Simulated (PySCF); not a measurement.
# C2H8Si2 (SMILES C=C[SiH2][SiH3]) at 6 levels

We compute a comparison of 6 runs (HF/STO-3G, B2PLYP/3-21G, B3LYP/6-31G*, B3LYP/6-31+G*, PBE0/def2-SVP) of C2H8Si2. Input form: a Python script.

The calculation is run with PySCF 2.14.0.

**1. Starting point**

C2H8Si2 has 12 atoms, charge 0, and is taken as a singlet. SMILES: `C=C[SiH2][SiH3]`. Geometry: relaxed at PBE0-D4/def2-TZVP. This is one conformer, not always the lowest.

Bond lengths: C1–C2 1.330 Å, C2–Si3 1.862 Å, Si3–Si4 2.343 Å, C1–H5 1.086 Å, C1–H6 1.086 Å, C2–H7 1.089 Å, Si3–H8 1.491 Å, Si3–H9 1.489 Å, Si4–H10 1.488 Å, Si4–H11 1.489 Å, Si4–H12 1.489 Å. Some angles: C1–C2–Si3 123.5°, C2–Si3–Si4 110.6°, C1–C2–H7 118.1°, Si3–C2–H7 118.3°, C2–C1–H5 121.8°, C2–C1–H6 122.1°, C2–Si3–H8 110.5°, C2–Si3–H9 108.8°, Si4–Si3–H8 108.4°, Si4–Si3–H9 109.9°.

**2. Energy and gradient at HF/STO-3G (run 1)**

Input file input.py:

```python
import pyscf.grad
from pyscf import gto, scf

mol = gto.M(
    atom='''
C      0.261400     2.320900    -0.165300
C      0.214400     1.230000     0.594600
Si    -0.877500    -0.232200     0.226900
Si     0.416100    -2.109800    -0.312200
H     -0.363300     2.431200    -1.047200
H      0.923200     3.152700     0.059300
H      0.867900     1.181500     1.464700
H     -1.718300    -0.565500     1.411800
H     -1.772600     0.110700    -0.913100
H      1.217600    -1.851600    -1.539100
H      1.352900    -2.422400     0.802300
H     -0.445000    -3.300800    -0.548800
''',
    basis='sto-3g',
    charge=0,
    verbose=4,
    max_memory=1860,
)

mf = scf.RHF(mol)
mf.conv_tol = 1e-10
mf.kernel()
if not mf.converged:
    mf = mf.newton().run(mf.mo_coeff, mf.mo_occ)

energy = mf.e_tot
print('E(%s) = %.9f' % ('HF', energy))
grad = mf.Gradients().kernel()
dip = mf.dip_moment()
pop, q = mf.mulliken_pop()
```

Run with:

```sh
OMP_NUM_THREADS=1 python input.py
```

The log of the run:

```text
PySCF version 2.14.0

[... 64 lines left out ...]
converged SCF energy = -650.639803770896
[... 12 lines left out ...]
Dipole moment(X, Y, Z, Debye): -0.07314, -0.09379,  0.06903
[... 49 lines left out ...]
charge of   11H =     -0.15605
```

Run time: 5.4 s. Hardware: 1 thread of Intel Xeon at 2.50GHz (Skylake/Cascade Lake), shared host; peak memory 0.12 GiB.

**3. The energy at B2PLYP/3-21G (run 2)**

Input file input.py:

```python
from pyscf import gto, dft, mp

molecule = gto.Mole()
molecule.atom = '''
C      0.493974     4.385865    -0.312372
C      0.405157     2.324363     1.123631
Si    -1.658235    -0.438794     0.428779
Si     0.786315    -3.986944    -0.589972
H     -0.686538     4.594302    -1.978921
H      1.744595     5.957740     0.112061
H      1.640093     2.232711     2.767882
H     -3.247116    -1.068640     2.667915
H     -3.349729     0.209193    -1.725509
H      2.300931    -3.499017    -2.908477
H      2.556610    -4.577673     1.516127
H     -0.840928    -6.237608    -1.037082
'''
molecule.max_memory = 1860
molecule.unit = 'bohr'
molecule.basis = '3-21g'
molecule.charge = 0
molecule.verbose = 4
molecule.build()

mf = dft.RKS(molecule)
mf.xc = '0.53*HF + 0.47*B88, 0.73*LYP'
mf.grids.level = 5
mf.conv_tol = 1e-10
mf.kernel()
if not mf.converged:
    mf = mf.newton().run(mf.mo_coeff, mf.mo_occ)

pt = mp.MP2(mf, frozen=12).run()
etot = mf.e_tot + 0.27 * pt.e_corr
print('PT2 part  %.8f' % (0.27 * pt.e_corr))
print('E = %.10f Eh' % etot)
dip = mf.dip_moment()
pop, q = mf.mulliken_pop()
```

Run with:

```sh
OMP_NUM_THREADS=1 python input.py
```

The log of the run:

```text
PySCF version 2.14.0

[... 80 lines left out ...]
converged SCF energy = -655.93240992538
[... 10 lines left out ...]
Dipole moment(X, Y, Z, Debye):  0.27440,  0.79489,  0.04265
[... 73 lines left out ...]
charge of   11H =     -0.11986
```

Run time: 29 s. Hardware: 1 thread of Intel Xeon at 2.50GHz (Skylake/Cascade Lake), shared host; peak memory 0.34 GiB.

Runs 3 to 5 aren't shown in full; the table further down has their settings and results.

**4. Energy and gradient at PBE0/def2-SVP (run 6)**

Input file input.py:

```python
from pyscf import gto, dft

mol = gto.M(
    atom='''
C      0.493974     4.385865    -0.312372
C      0.405157     2.324363     1.123631
Si    -1.658235    -0.438794     0.428779
Si     0.786315    -3.986944    -0.589972
H     -0.686538     4.594302    -1.978921
H      1.744595     5.957740     0.112061
H      1.640093     2.232711     2.767882
H     -3.247116    -1.068640     2.667915
H     -3.349729     0.209193    -1.725509
H      2.300931    -3.499017    -2.908477
H      2.556610    -4.577673     1.516127
H     -0.840928    -6.237608    -1.037082
''',
    max_memory=1860,
    basis='def2-svp',
    unit='bohr',
    verbose=3,
)

calc0 = dft.RKS(mol, xc='pbe0')
calc0.grids.level = 5
calc0.conv_tol = 1e-10
calc0.kernel()
if not calc0.converged:
    calc0 = calc0.newton().run(calc0.mo_coeff, calc0.mo_occ)

e_tot = calc0.e_tot
print('E = %.10f Eh' % e_tot)
grad = calc0.nuc_grad_method().kernel()
calc0.analyze()
```

Run with:

```sh
OMP_NUM_THREADS=1 python input.py
```

The log of the run:

```text
converged SCF energy = -659.383606771391
[... 22 lines left out ...]
MO #13  energy= -0.786448407409005 occ= 2
[... 12 lines left out ...]
MO #26  energy= 0.0228343280865495 occ= 0
[... 12 lines left out ...]
MO #39  energy= 0.318804593862979  occ= 0
[... 12 lines left out ...]
MO #52  energy= 0.566545897607354  occ= 0
[... 12 lines left out ...]
MO #65  energy= 0.898929935368702  occ= 0
[... 12 lines left out ...]
MO #78  energy= 1.59057047363501   occ= 0
[... 12 lines left out ...]
MO #91  energy= 2.02715681216357   occ= 0
[... 12 lines left out ...]
MO #104 energy= 3.22020850700031   occ= 0
[... 13 lines left out ...]
Dipole moment(X, Y, Z, Debye):  0.27661,  0.77556,  0.05174
```

It took 93 s on 1 thread of Intel Xeon at 2.50GHz (Skylake/Cascade Lake), shared host; peak memory 1 GiB.

**5. All runs side by side**

```tsv
run	level	task	frozen core orbitals	integration grid	energy (Eh)	dipole moment (D)	HOMO energy (eV)	LUMO energy (eV)	wall time
1	HF/STO-3G	gradient	–	–	-650.639804	0.14	-7.88	8.38	5.4 s
2	B2PLYP/3-21G	energy	12	5	-656.031877	0.84	-8.37	1.38	29 s
3	B3LYP/6-31G* (spherical functions)	gradient	–	5	-659.977602	0.87	-7.20	-0.36	68 s
4	B3LYP/6-31G* (Cartesian functions)	gradient	–	5	-659.982737	0.86	-7.20	-0.36	70 s
5	B3LYP/6-31+G* (spherical functions)	gradient	–	5	-659.984552	0.77	-7.39	-0.78	96 s
6	PBE0/def2-SVP	gradient	–	5	-659.383607	0.83	-7.62	-0.48	93 s
```

**6. Outcome**

| quantity | value |
| --- | --- |
| run 6: total energy | -659.38361 Eh |
| run 6: dipole moment | 0.83 D |
| run 6: HOMO energy | -7.62 eV |
| run 6: LUMO energy | -0.48 eV |
| run 6: HOMO–LUMO gap | 7.14 eV |
| run 6: largest force on an atom | 0.352 eV/Å |

The dipole moment runs from 0.14 D (HF/STO-3G) to 0.87 D (B3LYP/6-31G*). The two ends differ in method and basis. The HOMO–LUMO gap runs from 6.61 eV (B3LYP/6-31+G*) to 16.26 eV (HF/STO-3G). Totals of different functionals can't be ranked against each other. In run 1 the basis is minimal, so dipoles, gaps and forces are rough. All runs together took 6 min, the longest 96 s.
